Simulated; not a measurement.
**GeC (singlet): from Hartree-Fock to the top rungs at distance Ge1–C2 = 2.304 Å, cc-pVTZ**

One table from this session's results is given with a row withheld; the runs are named, their logs left out.

Program: an electronic-structure code, Gaussian basis. Level of theory: cc-pVTZ, core rule «outside noble gas», up to 15 orbitals frozen. These are calculated values, not measurements.

The runs, in order: UHF; CCSD(T) on RHF; CCSD(T) on UHF; BCCD(T) on RHF; CISD; CCSDT(Q) on RHF; CCSDT(Q) on UHF; CASSCF and NEVPT2, 2 electrons in 2 orbitals; CASSCF and NEVPT2, 8 electrons in 8 orbitals.

33 further runs of the same task are left out: 1 for a mislabelled method, 2 for a known fault of the program, 21 that didn't finish, 9 set aside as unsound or not needed.

### The system

The geometry derives from a PBE0/def2-TZVP stationary point (not a proven minimum). One bond is set to the value named and the two fragments are kept rigid. No spin-orbit coupling is included. The filled d shell of Ge may be among the frozen orbitals whatever the setting's name suggests; the logs give the count.

2 atoms, charge 0, spin multiplicity 1.

Atoms are counted from 1 here; the program's logs count them from 0.

Bond lengths: Ge1–C2 2.304 Å.

Geometry (Å):

```csv
atom,x (Å),y (Å),z (Å)
Ge1,0.0000,0.0000,0.0000
C2,0.0000,0.0000,2.3040
```

The first run:

in.yaml

```yaml
crystal:
  periodic: [false, false, false]
  atoms:
    - {symbol: Ge, position_ang: [0.000000, 0.000000, 0.000000]}
    - {symbol: C, position_ang: [0.000000, 0.000000, 2.304000]}
basis:
  gaussian: {orbitals: cc-pVTZ}
magnetization: {spin_polarized: true, initial_magnetization: 0}
hamiltonian: {xc: hf}
output: {orbitals: {seedname: orbitals}}
```

Command:

```
> dft run in.yaml --threads 1 --pin off --events-out ev --progress --plain --max-ram 2393MiB
```

Among the steps run: UHF; CCSD(T) on RHF; CCSD(T) on UHF; BCCD(T) on RHF; CISD; CCSDT(Q) on RHF; CCSDT(Q) on UHF; CASSCF and NEVPT2, 2 electrons in 2 orbitals; CASSCF and NEVPT2, 8 electrons in 8 orbitals.

One of the session's tables, all rows but one given; the rest of the session is left out.

| method | from RCCSDT(Q) (kJ/mol) |
| --- | --- |
| RHF | +727.5 |
| RMP2 | +134.6 |
| UMP2 | +96.7 |
| CISD | +129.1 |
| RCCSD | +63.4 |
| UCCSD | +35.8 |
| RCCSD(T) | +12.4 |
| UCCSD(T) | -12.8 |
| BCCD(T) | +13.0 |
| RCCSDT | ? |
| UCCSDT | -23.9 |
| RCCSDT(Q) | 0 |
| UCCSDT(Q) | -36.7 |
| CASSCF pair | +583.7 |
| NEVPT2 pair | +129.3 |
| CASSCF valence | +375.5 |
| NEVPT2 valence | +89.8 |

Q: Estimate the row for RCCSDT from the others.

**Answer.** from RCCSDT(Q) (kJ/mol): +9.6. In the column «from RCCSDT(Q) (kJ/mol)» it lies between RCCSDT(Q) (0) and RCCSD(T) (+12.4).

Left out of the table: UHF (another determinant or state than the rows shown).

Limits of these values: The determinant is far from a pure spin state, so its energy mixes those of several spin states (harmless only where they are near-degenerate, as at dissociation). The report flags that the cluster equations may have other roots. The program flags RCCSD(T), UCCSD(T), BCCD(T), RCCSDT(Q), UCCSDT(Q) as in doubt, so the zero of the table is itself unsure. Warnings: restricted reference is unstable; spin contamination; coupled cluster took another determinant than the lowest; large T1 diagnostic. Restricted and unrestricted rows rest on different reference determinants; where their highest levels disagree by more than a few hundredths of an eV, they describe different states and don't form one ladder. Warnings in the runs' records: large orbital response.

Timing: 9 timed runs behind this (inputs of 2 atoms) took 4.1 s to 3.5 min of wall time each (median 14 s), on one thread of Arm Neoverse V1. Among them: BCCD(T)/cc-pVTZ, 14 s; CCSD(T)/cc-pVTZ (2 runs), 16 s to 1.7 min each; CCSDT(Q)/cc-pVTZ (2 runs), 42 s to 3.5 min each. The times give a sense of scale, and aren't a controlled comparison. The hosts were shared with other jobs. The program was a development build.
